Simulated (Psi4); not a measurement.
# [GeH5]− (SMILES [H][Ge-]([H])([H])([H])[H]): DSD-PBEP86/def2-TZVPP (density fitting for correlation)

Aim: the vertical ionisation energy of [GeH5]− at DSD-PBEP86/def2-TZVPP (density fitting for correlation), from 2 runs. 

The results are computed with Psi4 1.11.

2 further runs of the same task are left out: 1 that didn't finish, 1 set aside as unsound or not needed.

### 1 Starting point

[GeH5]− has 6 atoms, charge -1, and is taken as a singlet. SMILES: `[H][Ge-]([H])([H])([H])[H]`. Geometry: a GFN2-xTB relaxation, a rough one for these elements and not checked as a minimum.

Bond lengths: Ge1–H2 1.762 Å, Ge1–H3 1.782 Å, Ge1–H4 1.515 Å, Ge1–H5 1.514 Å, Ge1–H6 1.514 Å. Angles: H2–Ge1–H3 179.8°, H2–Ge1–H4 90.4°, H2–Ge1–H5 90.0°, H2–Ge1–H6 90.3°, H3–Ge1–H4 89.6°, H3–Ge1–H5 89.8°, H3–Ge1–H6 89.8°, H4–Ge1–H5 120.0°, H4–Ge1–H6 120.0°, H5–Ge1–H6 120.0°.

### 2 The energy at DSD-PBEP86/def2-TZVPP (density fitting for correlation)

The input, calc.inp:

```
memory 1.6 GB

molecule mol {
  -1 1
  Ge     0.000170    -0.001050     0.006590
  H     -0.023480    -0.005740     1.768690
  H      0.022000     0.009450    -1.774870
  H      1.514900     0.010990     0.015670
  H     -0.767040     1.304120     0.000050
  H     -0.746540    -1.317780    -0.016130
  units angstrom
  symmetry c1
  no_reorient
  no_com
}

set {
  puream               true
  e_convergence        1e-09
  d_convergence        1e-08
  scf_type             pk
  dft_radial_points    99
  dft_spherical_points 590
  num_frozen_docc      9
}

e, wfn = energy("dsd-pbep86/def2-TZVPP", return_wfn=True)
print_variables()
```

Run with:

```sh
$ psi4 -n 1 calc.inp calc.out
```

calc.out:

```text
Psi4 1.11 release

   => Loading Basis Set <=

    Name: DEF2-TZVPP
    Role: ORBITAL
    Keyword: BASIS

         ---------------------------------------------------------
                                   SCF
                              RKS Reference
                        1 Threads,   1525 MiB Core
         ---------------------------------------------------------

  ==> Geometry <==

    Molecular point group: c1
    Full point group: C1

    Geometry (in Angstrom), charge = -1, multiplicity = 1:

       Center              X                  Y                   Z               Mass
    ------------   -----------------  -----------------  -----------------  -----------------
         GE           0.000170000000    -0.001050000000     0.006590000000    73.921177761000
         H           -0.023480000000    -0.005740000000     1.768690000000     1.007825032230
         H            0.022000000000     0.009450000000    -1.774870000000     1.007825032230
         H            1.514900000000     0.010990000000     0.015670000000     1.007825032230
         H           -0.767040000000     1.304120000000     0.000050000000     1.007825032230
         H           -0.746540000000    -1.317780000000    -0.016130000000     1.007825032230

  Running in c1 symmetry.

  Rotational constants: A =      2.43174  B =      1.72079  C =      1.72019 [cm^-1]
  Rotational constants: A =  72901.68953  B =  51587.98854  C =  51569.87608 [MHz]
  Nuclear repulsion =   54.779714481381419

  Charge       = -1
  Multiplicity = 1
  Electrons    = 38
  Nalpha       = 19
  Nbeta        = 19

  ==> Algorithm <==

  SCF Algorithm Type is PK.
  DIIS enabled.
  MOM disabled.
  Fractional occupation disabled.
  Guess Type is SAD.
  Energy threshold   = 1.00e-09
  Density threshold  = 1.00e-08
  Integral threshold = 1.00e-12

  ==> Primary Basis <==

  Basis Set: DEF2-TZVPP
    Blend: DEF2-TZVPP
    Number of shells: 46
    Number of basis functions: 118
    Number of Cartesian functions: 130
    Spherical Harmonics?: true
    Max angular momentum: 3

  ==> DFT Potential <==

   => LibXC <=

    Version 7.1.2

   => Composite Functional: DSD-PBEP86 <=

    DSD-PBEP86 SCS Double Hybrid XC Functional (not dispersion corrected)

    Deriv               =              1
    GGA                 =           TRUE
    Meta                =          FALSE

    Exchange Hybrid     =           TRUE
    MP2 Hybrid          =           TRUE

   => Exchange Functionals <=

    0.2800     XC_GGA_X_PBE

   => Exact (HF) Exchange <=

    0.7200               HF

   => Correlation Functionals <=

    0.4400     XC_GGA_C_P86

   => MP2 Correlation <=

    MP2 SCS Hybrid      =           TRUE
    MP2 OS Alpha        =       0.510000
    MP2 SS Alpha        =       0.360000

   => LibXC Density Thresholds  <==

    XC_GGA_C_P86:  1.00E-15
    XC_GGA_X_PBE:  1.00E-15

   => Molecular Quadrature <=

    Radial Scheme          =       TREUTLER
    Pruning Scheme         =           NONE
    Nuclear Scheme         =       TREUTLER

    Blocking Scheme        =         OCTREE
    BS radius alpha        =              1
    Pruning alpha          =              1
    Radial Points          =             99
    Spherical Points       =            590
    Total Points           =         334310
    Total Blocks           =           2487
    Max Points             =            256
    Max Functions          =            118
    Weights Tolerance      =       1.00E-15

  ==> Integral Setup <==

  Using in-core PK algorithm.
   Calculation information:
      Number of atoms:                   6
      Number of AO shells:              46
      Number of primitives:             78
      Number of atomic orbitals:       130
      Number of basis functions:       118

      Integral cutoff                 1.00e-12
      Number of threads:                 1

  Performing in-core PK
  Using 49301462 doubles for integral storage.
  We computed 579021 shell quartets total.
  Whereas there are 584821 unique shell quartets.

  ==> DiskJK: Disk-Based J/K Matrices <==

    J tasked:                  Yes
    K tasked:                  Yes
    wK tasked:                  No
    Memory [MiB]:             1029
    Schwarz Cutoff:          1E-12

  Cached 11.1% of DFT collocation blocks in 0.107 [GiB].

  Minimum eigenvalue in the overlap matrix is 4.0739361236E-03.
  Reciprocal condition number of the overlap matrix is 7.6208488449E-04.
    Using symmetric orthogonalization.

  ==> Pre-Iterations <==

  SCF Guess: Superposition of Atomic Densities via on-the-fly atomic UHF (no occupation information).

   -------------------------
    Irrep   Nso     Nmo
   -------------------------
     A        118     118
   -------------------------
    Total     118     118
   -------------------------

  ==> Iterations <==

                        Total Energy        Delta E     RMS |[F,P]|

   @RKS iter SAD: -2075.26515850839860   -2.07527e+03   0.00000e+00
   @RKS iter   1: -2077.29182910190730   -2.02667e+00   2.52225e-02 ADIIS/DIIS
   @RKS iter   2: -2076.77360846317924    5.18221e-01   3.36602e-02 ADIIS/DIIS
   @RKS iter   3: -2078.93375680102690   -2.16015e+00   7.96478e-04 ADIIS/DIIS
   @RKS iter   4: -2078.93841211884956   -4.65532e-03   3.05042e-04 ADIIS/DIIS
   @RKS iter   5: -2078.93896518069414   -5.53062e-04   3.06674e-05 DIIS
   @RKS iter   6: -2078.93897449568840   -9.31499e-06   2.61844e-06 DIIS
   @RKS iter   7: -2078.93897472668550   -2.30997e-07   7.95719e-07 DIIS
   @RKS iter   8: -2078.93897474763799   -2.09525e-08   1.38432e-07 DIIS
   @RKS iter   9: -2078.93897474833875   -7.00766e-10   1.65177e-08 DIIS
   @RKS iter  10: -2078.93897474834648   -7.73070e-12   2.57660e-09 DIIS
  Energy and wave function converged.

  ==> Post-Iterations <==

   Electrons on quadrature grid:
      Ntotal   =   37.9999997747 ; deviation = -2.253e-07

    Orbital Energies [Eh]
    ---------------------

    Doubly Occupied:

       1A   -402.738107     2A    -51.087853     3A    -45.319531
       4A    -45.319517     5A    -45.319514     6A     -6.624809
       7A     -4.667603     8A     -4.667597     9A     -4.665701
      10A     -1.263834    11A     -1.261186    12A     -1.261179
      13A     -1.257364    14A     -1.257357    15A     -0.463443
      16A     -0.234305    17A     -0.234161    18A     -0.188893
      19A     -0.047107

    Virtual:

      20A      0.273807    21A      0.318654    22A      0.318701
      23A      0.378632    24A      0.436503    25A      0.436576
      26A      0.450023    27A      0.450047    28A      0.482028
      29A      0.546874    30A      0.599305    31A      0.638599
      32A      0.638692    33A      0.683100    34A      0.739223
      35A      0.776888    36A      0.777051    37A      0.927669
      38A      0.930754    39A      1.063630    40A      1.064119
      41A      1.158966    42A      1.159500    43A      1.176025
      44A      1.176147    45A      1.215759    46A      1.237324
      47A      1.251069    48A      1.251560    49A      1.302610
      50A      1.304083    51A      1.398393    52A      1.398765
      53A      1.527088    54A      1.533950    55A      1.658240
      56A      1.658329    57A      1.710800    58A      1.783446
      59A      1.784734    60A      1.858503    61A      1.858720
      62A      1.860434    63A      1.878814    64A      1.989998
      65A      2.842246    66A      2.880927    67A      2.895038
      68A      2.895501    69A      3.045769    70A      3.045814
      71A      3.130841    72A      3.130912    73A      3.176885
      74A      3.497050    75A      3.547218    76A      3.584402
      77A      3.585168    78A      3.588099    79A      3.588267
      80A      3.632435    81A      3.632604    82A      3.699758
      83A      3.700064    84A      3.860338    85A      3.887973
      86A      3.889481    87A      3.889631    88A      3.902593
      89A      3.903568    90A      4.067384    91A      4.091734
      92A      4.096409    93A      4.097110    94A      4.120975
      95A      4.201507    96A      4.202318    97A      4.278239
      98A      4.279040    99A      4.306042   100A      4.306823
     101A      4.326873   102A      4.444603   103A      4.444942
     104A      4.497456   105A      4.499654   106A      4.569404
     107A      4.584764   108A      4.763487   109A      4.765113
     110A      4.830538   111A      4.830637   112A      5.010456
     113A      5.012364   114A      5.134746   115A      5.409972
     116A      5.411342   117A      6.045303   118A      7.357301

    Final Occupation by Irrep:
              A
    DOCC [    19 ]
    NA   [    19 ]
    NB   [    19 ]

  @RKS Final Energy: -2078.93897474834648

   => Energetics <=

    Nuclear Repulsion Energy =             54.7797144813814185
    One-Electron Energy =               -3015.5545830422588551
    Two-Electron Energy =                 904.8313676507153787
    DFT Exchange-Correlation Energy =     -22.9954738381844201
    Empirical Dispersion Energy =           0.0000000000000000
    VV10 Nonlocal Energy =                  0.0000000000000000
    Total Energy =                      -2078.9389747483464816

Computation Completed

Properties will be evaluated at   0.000000,   0.000000,   0.000000 [a0]

Properties computed using the SCF density matrix

 Multipole Moments:

 ------------------------------------------------------------------------------------
     Multipole            Electronic (a.u.)      Nuclear  (a.u.)        Total (a.u.)
 ------------------------------------------------------------------------------------

 L = 1.  Multiply by 2.5417464519 to convert [e a0] to [Debye]
 Dipole X            :         -0.0101542            0.0099778           -0.0001765
 Dipole Y            :          0.0583012           -0.0615295           -0.0032283
 Dipole Z            :         -0.3384156            0.3860522            0.0476366
 Magnitude           :                                                    0.0477462

 ------------------------------------------------------------------------------------

	total time  =         22 seconds =       0.37 minutes

   => Loading Basis Set <=

    Name: (DEF2-TZVPP AUX)
    Role: RIFIT
    Keyword: DF_BASIS_MP2

	 --------------------------------------------------------
	                          DF-MP2
	      2nd-Order Density-Fitted Moller-Plesset Theory
	              RMP2 Wavefunction,   1 Threads

	 --------------------------------------------------------

   => Auxiliary Basis Set <=

  Basis Set: (DEF2-TZVPP AUX)
    Blend: DEF2-TZVPP-RI
    Number of shells: 87
    Number of basis functions: 309
    Number of Cartesian functions: 391
    Spherical Harmonics?: true
    Max angular momentum: 5

	 --------------------------------------------------------
	                 NBF =   118, NAUX =   309
	 --------------------------------------------------------
	   CLASS    FOCC     OCC    AOCC    AVIR     VIR    FVIR
	   PAIRS       9      19      10      99      99       0
	 --------------------------------------------------------

	-----------------------------------------------------------
	 ==================> DF-MP2 Energies <====================
	-----------------------------------------------------------
	 Reference Energy          =   -2078.9389747483464816 [Eh]
	 Singles Energy            =      -0.0000000000000000 [Eh]
	 Same-Spin Energy          =      -0.0823104083474218 [Eh]
	 Opposite-Spin Energy      =      -0.2714845825393325 [Eh]
	 Correlation Energy        =      -0.3537949908867543 [Eh]
	 Total Energy              =   -2079.2927697392333357 [Eh]
	-----------------------------------------------------------
	 ================> DF-SCS-MP2 Energies <==================
	-----------------------------------------------------------
	 SCS Same-Spin Scale       =       0.3600000000000000 [-]
	 SCS Opposite-Spin Scale   =       0.5100000000000000 [-]
	 SCS Same-Spin Energy      =      -0.0296317470050718 [Eh]
	 SCS Opposite-Spin Energy  =      -0.1384571370950596 [Eh]
	 SCS Correlation Energy    =      -0.3532183018296729 [Eh]
	 SCS Total Energy          =   -2079.2921930501761381 [Eh]
	-----------------------------------------------------------

    DSD-PBEP86 Energy Summary
    -------------------------
    DFT Reference Energy                  = -2078.9389747483464816
    Scaled MP2 Correlation                =    -0.1680888841001314
    @Final double-hybrid DFT total energy = -2079.1070636324466250

	total time  =          0 seconds =       0.00 minutes

  Variable Map:
  ----------------------------------------------------------------------------
  "CURRENT ENERGY"                             =>   -2079.107063632447
  "CURRENT REFERENCE ENERGY"                   =>   -2078.938974748346
  "DD SOLVATION ENERGY"                        =>       0.000000000000
  "DFT FUNCTIONAL TOTAL ENERGY"                =>   -2078.938974748346
  "DFT TOTAL ENERGY"                           =>   -2079.107063632447
  "DFT VV10 ENERGY"                            =>       0.000000000000
  "DFT XC ENERGY"                              =>     -22.995473838184
  "DOUBLE-HYBRID CORRECTION ENERGY"            =>      -0.168088884100
  "DSD-PBEP86 DOUBLE-HYBRID CORRECTION ENERGY" =>      -0.168088884100
  "DSD-PBEP86 TOTAL ENERGY"                    =>   -2079.107063632447
  "GRID ELECTRONS ALPHA"                       =>      18.999999887358
  "GRID ELECTRONS BETA"                        =>      18.999999887358
  "GRID ELECTRONS TOTAL"                       =>      37.999999774717
  "NUCLEAR REPULSION ENERGY"                   =>      54.779714481381
  "ONE-ELECTRON ENERGY"                        =>   -3015.554583042259
  "PCM POLARIZATION ENERGY"                    =>       0.000000000000
  "PE ENERGY"                                  =>       0.000000000000
  "SCF ITERATION ENERGY"                       =>   -2078.938974748346
  "SCF ITERATIONS"                             =>      10.000000000000
  "SCF TOTAL ENERGY"                           =>   -2078.938974748346
  "TWO-ELECTRON ENERGY"                        =>     904.831367650715
  "XC GRID RADIAL POINTS"                      =>      99.000000000000
  "XC GRID SPHERICAL POINTS"                   =>     590.000000000000
  "XC GRID TOTAL POINTS"                       =>  334310.000000000000

  Array Variable Map:
  ----------------------------------------------------------------------------
  "CURRENT DIPOLE"                             =>      -0.000176459608 ... 0.047636576037 1 by 3
  "SCF DIPOLE"                                 =>      -0.000176459608 ... 0.047636576037 1 by 3
  "SCF TOTAL ENERGIES"                         =>   -2075.265158508399 ... -2078.938974748346 1 by 11

    Psi4 run time: 0:00:21.75
```

It took 23 s on 1 thread of Intel Xeon Platinum 8259CL at 2.50GHz (Skylake/Cascade Lake), shared host; peak memory 0.74 GiB.

(Part 1 of 2 ends here.)
